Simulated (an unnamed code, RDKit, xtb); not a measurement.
**CH11BSi3: which of the isomers drawn lies lowest?**

Which of a sample of isomers of CH11BSi3 is the most stable in the gas at 298.15 K, and what are its properties? The sample is small against all isomers, and the most stable one of this formula need not be in it.

Plan: many cheap relaxations first (GFN2-xTB), then density-functional screening, relaxation at PBE-D3(BJ)/def2-SVP, vibrations (at GFN2-xTB) and a final energy. The numbers are computed, not measured.

### Step 1. Drawing up candidates

Isomers were taken from a list of plausible structures; this is a sample, not all of them. That gives 5 candidates.

```tsv
label	SMILES	spin
c032	B[SiH2][Si@@H](C)[SiH3]	singlet
c236	B[SiH2][SiH2][SiH2]C	singlet
c571	B[Si@@H]([SiH3])[SiH2]C	singlet
c626	B[Si@@H](C)[SiH2][SiH3]	singlet
c869	B[Si](C)([SiH3])[SiH3]	singlet
```

Candidates are built by distance geometry, with a force field where one applies, in up to four conformers (letters a to d).

### Step 2. Search with GFN2-xTB

All 17 starts are relaxed the same way. One of them, c869a (taken from a list of positional isomers, embedded by distance geometry and UFF), in full:

Contents of start.xyz:

```xyz
16
c869a
C     -1.323920    -0.991617    -2.025614
B     -1.054653    -1.467847     1.028530
Si    -1.143715    -0.124048    -0.426193
Si    -2.939518     1.180187    -0.012688
Si     0.632394     1.138035    -0.398115
H     -1.795446    -2.365212     0.968734
H     -0.640191    -1.057366     2.090460
H     -0.454898    -1.578930    -2.220817
H     -2.234973    -1.618654    -2.033595
H     -1.434758    -0.216637    -2.864619
H     -4.149771     0.292965    -0.027665
H     -2.806266     1.781615     1.276096
H     -3.114808     2.155930    -1.114980
H      0.796654     1.876701     0.899074
H      1.858312     0.319776    -0.646189
H      0.495579     2.159289    -1.477591
```

The run is started by

```console
$ xtb start.xyz --gfn 2 --opt
```

The program printed (excerpt; [...] marks lines left out):

```text
* xtb version 6.7.1
[...]
          :  # basis functions                  49          :
[...]
          :  # electrons                        30          :
[...]
          :  Hamiltonian                  GFN2-xTB          :
[...]
          :  net charge                          0          :
          :  unpaired electrons                  0          :
[...]
   *** convergence criteria satisfied after 16 iterations ***
[...]
   *** GEOMETRY OPTIMIZATION CONVERGED AFTER 18 ITERATIONS ***
[...]
   *** convergence criteria satisfied after 3 iterations ***
[...]
         ::                     SUMMARY                     ::
         :::::::::::::::::::::::::::::::::::::::::::::::::::::
         :: total energy             -14.106280547528 Eh    ::
         :: gradient norm              0.000609723902 Eh/a0 ::
         :: HOMO-LUMO gap              2.030616967670 eV    ::
         ::.................................................::
         :: SCC energy               -14.266140914696 Eh    ::
         :: -> isotropic ES            0.040934170113 Eh    ::
         :: -> anisotropic ES          0.004464003910 Eh    ::
         :: -> anisotropic XC          0.007405672807 Eh    ::
         :: -> dispersion             -0.011872564753 Eh    ::
         :: repulsion energy           0.159860367168 Eh    ::
         :: add. restraining           0.000000000000 Eh    ::
         :: total charge               0.000000000000 e     ::
         :::::::::::::::::::::::::::::::::::::::::::::::::::::
[...]
        15        2.0000           -0.3506689              -9.5422 (HOMO)
        16                         -0.2760451              -7.5116 (LUMO)
[...]
     #   Z          covCN         q      C6AA      α(0)
     1   6 C        3.645    -0.209    25.052     7.194
     2   5 B        2.819     0.156    18.913     7.265
     3  14 Si       3.671     0.236   104.127    19.554
     4  14 Si       3.682     0.362   100.746    19.230
     5  14 Si       3.683     0.361   100.757    19.230
     6   1 H        0.939    -0.098     5.492     3.664
     7   1 H        0.938    -0.112     5.985     3.825
     8   1 H        0.925     0.012     2.853     2.642
     9   1 H        0.925     0.013     2.849     2.639
    10   1 H        0.925     0.011     2.878     2.653
    11   1 H        0.917    -0.116     6.167     3.884
    12   1 H        0.918    -0.132     6.843     4.091
    13   1 H        0.918    -0.117     6.209     3.897
    14   1 H        0.918    -0.132     6.825     4.086
[...]
     #   Z sym  total        # sym  WBO       # sym  WBO       # sym  WBO
 ---------------------------------------------------------------------------
     1   6 C    3.964 --    10 H    0.992     9 H    0.992     8 H    0.992
                             3 Si   0.896
     2   5 B    3.182 --     7 H    0.990     6 H    0.990     3 Si   0.963
     3  14 Si   3.656 --     2 B    0.963     1 C    0.896     5 Si   0.815
                             4 Si   0.812
     4  14 Si   3.656 --    12 H    0.896    11 H    0.896    13 H    0.894
                             3 Si   0.812
     5  14 Si   3.657 --    14 H    0.896    15 H    0.896    16 H    0.895
                             3 Si   0.815
     6   1 H    0.990 --     2 B    0.990
     7   1 H    0.988 --     2 B    0.990
     8   1 H    1.000 --     1 C    0.992
     9   1 H    1.000 --     1 C    0.992
[...]
molecular dipole:
                 x           y           z       tot (Debye)
 q only:        0.014       0.013       0.106
   full:       -0.007      -0.311       0.003       0.791
molecular quadrupole (traceless):
[...]
          | TOTAL ENERGY              -14.106280547528 Eh   |
          | GRADIENT NORM               0.000609723902 Eh/α |
          | HOMO-LUMO GAP               2.030616967670 eV   |
           -------------------------------------------------
[...]
```

### Step 3. The minima found

17 of the 17 relaxations converged; 2 ended on a minimum already found. 15 distinct structures remain:

```tsv
label	start	SMILES after	spin	energy (kcal/mol)
c236d	drawn	B[SiH2][SiH2][SiH2]C	singlet	0.0
c032d	drawn	B[SiH2][Si@@H](C)[SiH3]	singlet	0.2
c236c	drawn	B[SiH2][SiH2][SiH2]C	singlet	0.3
c571c	drawn	B[Si@@H]([SiH3])[SiH2]C	singlet	0.3
c236b	drawn	B[SiH2][SiH2][SiH2]C	singlet	0.3
c236a	drawn	B[SiH2][SiH2][SiH2]C	singlet	0.4
c626d	drawn	B[Si@@H](C)[SiH2][SiH3]	singlet	0.4
c571a	drawn	B[Si@@H]([SiH3])[SiH2]C	singlet	0.5
c032a	drawn	B[SiH2][Si@@H](C)[SiH3]	singlet	0.5
c032b	drawn	B[SiH2][Si@@H](C)[SiH3]	singlet	0.6
c626a	drawn	B[Si@@H](C)[SiH2][SiH3]	singlet	0.8
c571d	drawn	B[Si@@H]([SiH3])[SiH2]C	singlet	1.0
c571b	drawn	B[Si@@H]([SiH3])[SiH2]C	singlet	1.0
c869a	drawn	B[Si](C)([SiH3])[SiH3]	singlet	1.2
c626c	drawn	B[Si@@H](C)[SiH2][SiH3]	singlet	1.3
```

### Step 4. Second filter: single points

A choice of the minima (the low ones first, few conformers of a pattern, up to a cap) and the lowest that fell apart get a single point at r2SCAN-D4/def2-SVP on the tight-binding geometry, and one at HF/STO-3G for comparison. The lowest singlets are also tried as triplets at the same geometry (label ending in t). Within 40 kcal/mol but not screened, among others: c236b, c236a, c032b, c571d, c571b, c626c. The first, c236d:

Contents of input.yaml:

```yaml
crystal:
  periodic: [false, false, false]
  atoms:
    - {symbol: C, position_ang: [-2.536122, 0.947134, 1.017407]}
    - {symbol: B, position_ang: [0.067819, -2.405134, -3.469426]}
    - {symbol: Si, position_ang: [-0.968609, -2.052888, -1.878900]}
    - {symbol: Si, position_ang: [0.180916, -0.499476, -0.545580]}
    - {symbol: Si, position_ang: [-0.872643, 0.123002, 1.424671]}
    - {symbol: H, position_ang: [0.906409, -3.223367, -3.484044]}
    - {symbol: H, position_ang: [-0.038933, -1.744222, -4.431298]}
    - {symbol: H, position_ang: [-1.242285, -3.197630, -0.987113]}
    - {symbol: H, position_ang: [-2.319210, -1.486207, -2.073360]}
    - {symbol: H, position_ang: [1.525556, -1.019207, -0.237466]}
    - {symbol: H, position_ang: [0.488432, 0.696874, -1.351934]}
    - {symbol: H, position_ang: [-1.150649, -1.037568, 2.284900]}
    - {symbol: H, position_ang: [-0.117895, 1.062614, 2.270041]}
    - {symbol: H, position_ang: [-2.394607, 1.862010, 0.448639]}
    - {symbol: H, position_ang: [-3.162801, 0.286356, 0.424722]}
    - {symbol: H, position_ang: [-3.088753, 1.203719, 1.916333]}
basis:
  gaussian:
    orbitals: def2-SVP
hamiltonian:
  xc: r2scan
  dispersion: d4
scf:
  lower_state_search: "off"
output: {orbitals: {seedname: orbitals}}
```

The run is started by

```console
$ dft run input.yaml --threads 2 --pin off --max-ram 5220MiB --events-out events.jsonl --progress --plain --runs-dir runs
```

The program printed (excerpt; [...] marks lines left out):

```text
Warning: RAYON_NUM_THREADS=2 ignored (pool sized by the plan → 2); use --threads N
Functional definition: r2SCAN
  name "r2SCAN"
[...]
1538 factors; their error is unknown
[...]
mean field -25512.12922956 eV, -937.5534564440 hartree, gradient 2.6e-6 eV, S^2 0.000000; 0 other end points of the search recorded, 0 dependent functions left out
reference -25512.12924344 eV, -937.5534569540 hartree; 32, 32 occupied and 105, 105 virtual orbitals, 1538 factors
Total energy: -25512.22780027 eV, -937.5570788508 hartree
Checks for a lower state left out: stability, starts, cluster_reference, orbital_swaps, neighbouring_geometries, increment
```

Run time: 3.3 s. Hardware: 2 threads of Intel Xeon Platinum 8259CL at 2.50GHz (Skylake/Cascade Lake), shared host; peak memory 0.19 GiB.

Relative energies in kcal/mol, each column from its lowest structure that stays in one piece:

```tsv
label	SMILES	spin	GFN2-xTB	HF/STO-3G	r2SCAN-D4/def2-SVP
c571a	B[Si@@H]([SiH3])[SiH2]C	singlet	0.5	0.0	0.0
c571c	B[Si@@H]([SiH3])[SiH2]C	singlet	0.3	0.2	0.2
c869a	B[Si](C)([SiH3])[SiH3]	singlet	1.2	1.2	1.5
c236d	B[SiH2][SiH2][SiH2]C	singlet	0.0	1.6	2.0
c236c	B[SiH2][SiH2][SiH2]C	singlet	0.3	1.6	2.4
c626d	B[Si@@H](C)[SiH2][SiH3]	singlet	0.4	2.0	2.9
c032a	B[SiH2][Si@@H](C)[SiH3]	singlet	0.5	2.3	3.0
c626a	B[Si@@H](C)[SiH2][SiH3]	singlet	0.8	1.8	3.0
c032d	B[SiH2][Si@@H](C)[SiH3]	singlet	0.2	2.5	3.0
c869at	B[Si](C)([SiH3])[SiH3]	triplet	–	–	71.4
c571at	B[Si@@H]([SiH3])[SiH2]C	triplet	–	–	72.6
```

### Step 5. Third filter: density-functional geometries

5 candidates are relaxed at PBE-D3(BJ)/def2-SVP (chosen among the lowest in one piece, one conformer a pattern). The first, c571a:

Contents of input.yaml:

```yaml
crystal:
  periodic: [false, false, false]
  atoms:
    - {symbol: C, position_ang: [1.292868, 0.232731, -0.733455]}
    - {symbol: B, position_ang: [-3.821406, 0.280303, -1.418177]}
    - {symbol: Si, position_ang: [-2.155893, 0.652885, -0.506603]}
    - {symbol: Si, position_ang: [-2.030611, -0.418511, 1.567924]}
    - {symbol: Si, position_ang: [-0.283673, 0.049246, -1.777999]}
    - {symbol: H, position_ang: [-4.604658, 1.107954, -1.686158]}
    - {symbol: H, position_ang: [-4.091129, -0.817750, -1.728792]}
    - {symbol: H, position_ang: [-1.958739, 2.092867, -0.188717]}
    - {symbol: H, position_ang: [-1.884556, -1.868403, 1.407230]}
    - {symbol: H, position_ang: [-0.882998, 0.019151, 2.366503]}
    - {symbol: H, position_ang: [-3.209400, -0.221695, 2.417695]}
    - {symbol: H, position_ang: [-0.098237, 0.843516, -3.003218]}
    - {symbol: H, position_ang: [-0.349148, -1.348783, -2.231825]}
    - {symbol: H, position_ang: [1.257816, -0.409718, 0.141928]}
    - {symbol: H, position_ang: [2.182908, -0.028842, -1.298289]}
    - {symbol: H, position_ang: [1.413574, 1.254213, -0.384860]}
basis:
  gaussian:
    orbitals: def2-SVP
relax:
  f_tol: 0.006
hamiltonian:
  xc: pbe
  dispersion: d3bj
scf:
  lower_state_search: "off"
```

The run is started by

```console
$ dft run input.yaml --threads 2 --pin off --max-ram 5220MiB --events-out events.jsonl --progress --plain --runs-dir runs
```

The program printed:

```text
Warning: RAYON_NUM_THREADS=2 ignored (pool sized by the plan → 2); use --threads N
The last accepted step is kept in runs//last_step.txt (removed where the run ends without a failure and the disk answers)
Functional definition: PBE
  name "PBE"
  parameter kappa = 0.804
  parameter beta = 0.06672455060314922
  exchange = pbe_x(kappa = kappa, mu = beta*pi^2/3)
  correlation = pbe_c(beta = beta)
these checks for a lower state are left out or cut short: stability, starts, cluster_reference, orbital_swaps, neighbouring_geometries, increment
1538 factors; their error is unknown
mean field evaluation 1: about -25491.5821 eV, gradient 5.5e1 eV
mean field evaluation 2: about -25482.6128 eV, gradient 7.4e1 eV
mean field evaluation 4: about -25499.9451 eV, gradient 5.2e0 eV
mean field evaluation 8: about -25500.0554 eV, gradient 3.7e-1 eV
mean field evaluation 16: about -25499.9447 eV, gradient 7.1e-4 eV
mean field -25499.94470485 eV, -937.1056834199 hartree, gradient 5.4e-7 eV, S^2 0.000000; 0 other end points of the search recorded, 0 dependent functions left out
the calculation of the forces begins
reference -25499.94475272 eV, -937.1056851790 hartree; 32, 32 occupied and 105, 105 virtual orbitals, 1538 factors
relax step   1: F+E_penalty+E_count = -25500.34997113 eV  Δ(F+E_penalty+E_count) = +0.000e0 eV  max|allowed force component| = 1.069e0 eV/Å  Δτ_max = 0.0000 Å  (19 SCF iters, accepted)
these checks for a lower state are left out or cut short: stability, starts, cluster_reference, orbital_swaps, neighbouring_geometries, increment
1538 factors; their error is unknown
mean field -25500.16156721 eV, -937.1136529646 hartree, gradient 2.6e-6 eV, S^2 0.000000; 0 other end points of the search recorded, 0 dependent functions left out
the calculation of the forces begins
reference -25500.16161500 eV, -937.1136547209 hartree; 32, 32 occupied and 105, 105 virtual orbitals, 1538 factors
relax step   2: F+E_penalty+E_count = -25500.56935571 eV  Δ(F+E_penalty+E_count) = -2.194e-1 eV  max|allowed force component| = 3.038e-1 eV/Å  Δτ_max = 0.1521 Å  (18 SCF iters, accepted)
these checks for a lower state are left out or cut short: stability, starts, cluster_reference, orbital_swaps, neighbouring_geometries, increment
1538 factors; their error is unknown
mean field evaluation 32: about -25500.1923 eV, gradient 1.8e-1 eV
mean field -25500.19240120 eV, -937.1147860927 hartree, gradient 1.9e-6 eV, S^2 0.000000; 0 other end points of the search recorded, 0 dependent functions left out
the calculation of the forces begins
reference -25500.19244930 eV, -937.1147878605 hartree; 32, 32 occupied and 105, 105 virtual orbitals, 1538 factors
relax step   3: F+E_penalty+E_count = -25500.59678670 eV  Δ(F+E_penalty+E_count) = -2.743e-2 eV  max|allowed force component| = 1.896e-1 eV/Å  Δτ_max = 0.0843 Å  (18 SCF iters, accepted)
[... from here on, the SCF cycles and remarks between the steps are left out ...]
relax step   4: F+E_penalty+E_count = -25500.60643003 eV  Δ(F+E_penalty+E_count) = -9.643e-3 eV  max|allowed force component| = 1.061e-1 eV/Å  Δτ_max = 0.0618 Å  (18 SCF iters, accepted)
relax step   5: F+E_penalty+E_count = -25500.60990365 eV  Δ(F+E_penalty+E_count) = -3.474e-3 eV  max|allowed force component| = 4.974e-2 eV/Å  Δτ_max = 0.0566 Å  (18 SCF iters, accepted)
relax step   6: F+E_penalty+E_count = -25500.61095458 eV  Δ(F+E_penalty+E_count) = -1.051e-3 eV  max|allowed force component| = 3.145e-2 eV/Å  Δτ_max = 0.0414 Å  (18 SCF iters, accepted)
relax step   7: F+E_penalty+E_count = -25500.61122635 eV  Δ(F+E_penalty+E_count) = -2.718e-4 eV  max|allowed force component| = 1.718e-2 eV/Å  Δτ_max = 0.0236 Å  (18 SCF iters, accepted)
relax step   8: F+E_penalty+E_count = -25500.61141595 eV  Δ(F+E_penalty+E_count) = -1.896e-4 eV  max|allowed force component| = 2.426e-2 eV/Å  Δτ_max = 0.0135 Å  (19 SCF iters, accepted)
relax step   9: F+E_penalty+E_count = -25500.61174016 eV  Δ(F+E_penalty+E_count) = -3.242e-4 eV  max|allowed force component| = 8.126e-3 eV/Å  Δτ_max = 0.0464 Å  (19 SCF iters, accepted)
relax step  10: F+E_penalty+E_count = -25500.61186715 eV  Δ(F+E_penalty+E_count) = -1.270e-4 eV  max|allowed force component| = 4.581e-2 eV/Å  Δτ_max = 0.0930 Å  (19 SCF iters, accepted)
relax step  11: F+E_penalty+E_count = -25500.61084438 eV  Δ(F+E_penalty+E_count) = +1.023e-3 eV  max|allowed force component| = 1.345e-1 eV/Å  Δτ_max = 0.0844 Å  (19 SCF iters, rejected (line search))
relax step  12: F+E_penalty+E_count = -25500.61219566 eV  Δ(F+E_penalty+E_count) = -3.285e-4 eV  max|allowed force component| = 2.595e-2 eV/Å  Δτ_max = 0.0089 Å  (13 SCF iters, accepted)
relax step  13: F+E_penalty+E_count = -25500.61242829 eV  Δ(F+E_penalty+E_count) = -2.326e-4 eV  max|allowed force component| = 4.063e-3 eV/Å  Δτ_max = 0.0192 Å  (19 SCF iters, accepted)
relax step  14: F+E_penalty+E_count = -25500.61270713 eV  Δ(F+E_penalty+E_count) = -2.788e-4 eV  max|allowed force component| = 1.353e-2 eV/Å  Δτ_max = 0.0666 Å  (19 SCF iters, accepted)
relax step  15: F+E_penalty+E_count = -25500.61277874 eV  Δ(F+E_penalty+E_count) = -7.161e-5 eV  max|allowed force component| = 1.827e-2 eV/Å  Δτ_max = 0.0351 Å  (18 SCF iters, accepted)
relax step  16: F+E_penalty+E_count = -25500.61283540 eV  Δ(F+E_penalty+E_count) = -5.666e-5 eV  max|allowed force component| = 1.685e-2 eV/Å  Δτ_max = 0.0180 Å  (19 SCF iters, accepted)
relax step  17: F+E_penalty+E_count = -25500.61293690 eV  Δ(F+E_penalty+E_count) = -1.015e-4 eV  max|allowed force component| = 7.060e-3 eV/Å  Δτ_max = 0.0173 Å  (19 SCF iters, accepted)
relax step  18: F+E_penalty+E_count = -25500.61293662 eV  Δ(F+E_penalty+E_count) = +2.886e-7 eV  max|allowed force component| = 2.473e-2 eV/Å  Δτ_max = 0.0175 Å  (19 SCF iters, rejected (line search))
relax step  19: F+E_penalty+E_count = -25500.61292634 eV  Δ(F+E_penalty+E_count) = +1.056e-5 eV  max|allowed force component| = 2.406e-2 eV/Å  Δτ_max = 0.0085 Å  (12 SCF iters, rejected (line search))
relax step  20: F+E_penalty+E_count = -25500.61296655 eV  Δ(F+E_penalty+E_count) = -2.964e-5 eV  max|allowed force component| = 3.549e-3 eV/Å  Δτ_max = 0.0041 Å  (13 SCF iters, accepted)
relax step  21: F+E_penalty+E_count = -25500.61300277 eV  Δ(F+E_penalty+E_count) = -3.622e-5 eV  max|allowed force component| = 4.352e-3 eV/Å  Δτ_max = 0.0180 Å  (19 SCF iters, accepted)
these checks for a lower state are left out or cut short: stability, starts, cluster_reference, orbital_swaps, neighbouring_geometries, increment
1538 factors; their error is unknown
mean field evaluation 160: about -25500.3207 eV, gradient 3.3e-1 eV
mean field -25500.20545849 eV, -937.1152659395 hartree, gradient 6.4e-7 eV, S^2 0.000000; 0 other end points of the search recorded, 0 dependent functions left out
the calculation of the forces begins
reference -25500.20550536 eV, -937.1152676619 hartree; 32, 32 occupied and 105, 105 virtual orbitals, 1538 factors
relax step  22: F+E_penalty+E_count = -25500.61301539 eV  Δ(F+E_penalty+E_count) = -1.261e-5 eV  max|allowed force component| = 5.771e-3 eV/Å  Δτ_max = 0.0095 Å  (13 SCF iters, accepted)
Total energy: -25500.61306225 eV, -937.1302451015 hartree
Atom 0 at     1.309391     0.338296    -0.737116 Å, force    -0.001647     0.004644     0.005771 eV/Å
Atom 1 at    -3.770387     0.320844    -1.479044 Å, force     0.004182    -0.002118     0.002092 eV/Å
Atom 2 at    -2.161925     0.776548    -0.402896 Å, force     0.000436     0.000523    -0.001730 eV/Å
Atom 3 at    -2.027090    -0.523299     1.559387 Å, force    -0.000188     0.001791    -0.000247 eV/Å
Atom 4 at    -0.307607     0.006040    -1.668842 Å, force    -0.001662    -0.001446    -0.002040 eV/Å
Atom 5 at    -4.474797     1.159527    -2.007024 Å, force    -0.003598     0.003699    -0.001324 eV/Å
Atom 6 at    -4.031982    -0.853618    -1.663590 Å, force    -0.001159    -0.001833     0.000151 eV/Å
Atom 7 at    -1.945109     2.234467    -0.075245 Å, force     0.000265     0.000569    -0.000425 eV/Å
Atom 8 at    -2.109617    -1.979159     1.184349 Å, force    -0.000370    -0.003410    -0.000894 eV/Å
Atom 9 at    -0.713632    -0.283706     2.258966 Å, force     0.001174    -0.000223     0.001238 eV/Å
Atom 10 at    -3.137077    -0.209963     2.527549 Å, force    -0.000739     0.000466    -0.000400 eV/Å
Atom 11 at    -0.282324     0.682897    -3.015938 Å, force    -0.000495    -0.000318     0.001564 eV/Å
Atom 12 at    -0.496808    -1.471698    -1.898489 Å, force     0.000335     0.000381     0.000319 eV/Å
Atom 13 at     1.308352    -0.172833     0.246241 Å, force     0.000491    -0.000015    -0.000918 eV/Å
Atom 14 at     2.176005    -0.029832    -1.322907 Å, force     0.001628    -0.001654    -0.002334 eV/Å
Atom 15 at     1.441326     1.424653    -0.562212 Å, force     0.001347    -0.001057    -0.000823 eV/Å
Dipole moment:     0.205450     0.034765     0.027290 e Å
Checks for a lower state left out: stability, starts, cluster_reference, orbital_swaps, neighbouring_geometries, increment
```

Run time: 62 s. Hardware: 2 threads of Intel Xeon Platinum 8259CL at 2.50GHz (Skylake/Cascade Lake), shared host; peak memory 0.19 GiB.

Energy change by step (eV): 0.0000, -0.2194, -0.2468, -0.2565, -0.2599, -0.2610, -0.2613, -0.2614, -0.2618, -0.2619, -0.2609, -0.2622, -0.2625, -0.2627, -0.2628, -0.2629, -0.2630, -0.2630, -0.2630, -0.2630, -0.2630, -0.2630.

After the run. Bond lengths: B2–Si3 1.988 Å, Si3–Si4 2.358 Å, C1–Si5 1.896 Å, Si3–Si5 2.374 Å, B2–H6 1.216 Å, B2–H7 1.217 Å, Si3–H8 1.510 Å, Si4–H9 1.506 Å, Si4–H10 1.507 Å, Si4–H11 1.506 Å, Si5–H12 1.508 Å, Si5–H13 1.507 Å, C1–H14 1.108 Å, C1–H15 1.109 Å, C1–H16 1.108 Å. Some angles: B2–Si3–Si4 111.7°, B2–Si3–Si5 105.6°, Si4–Si3–Si5 102.7°, C1–Si5–Si3 110.3°, B2–Si3–H8 117.1°, Si4–Si3–H8 110.1°, Si5–Si3–H8 108.5°, Si3–B2–H6 123.1°, Si3–B2–H7 118.5°, Si3–Si4–H9 108.8°.

(Part 1 of 2 ends here.)
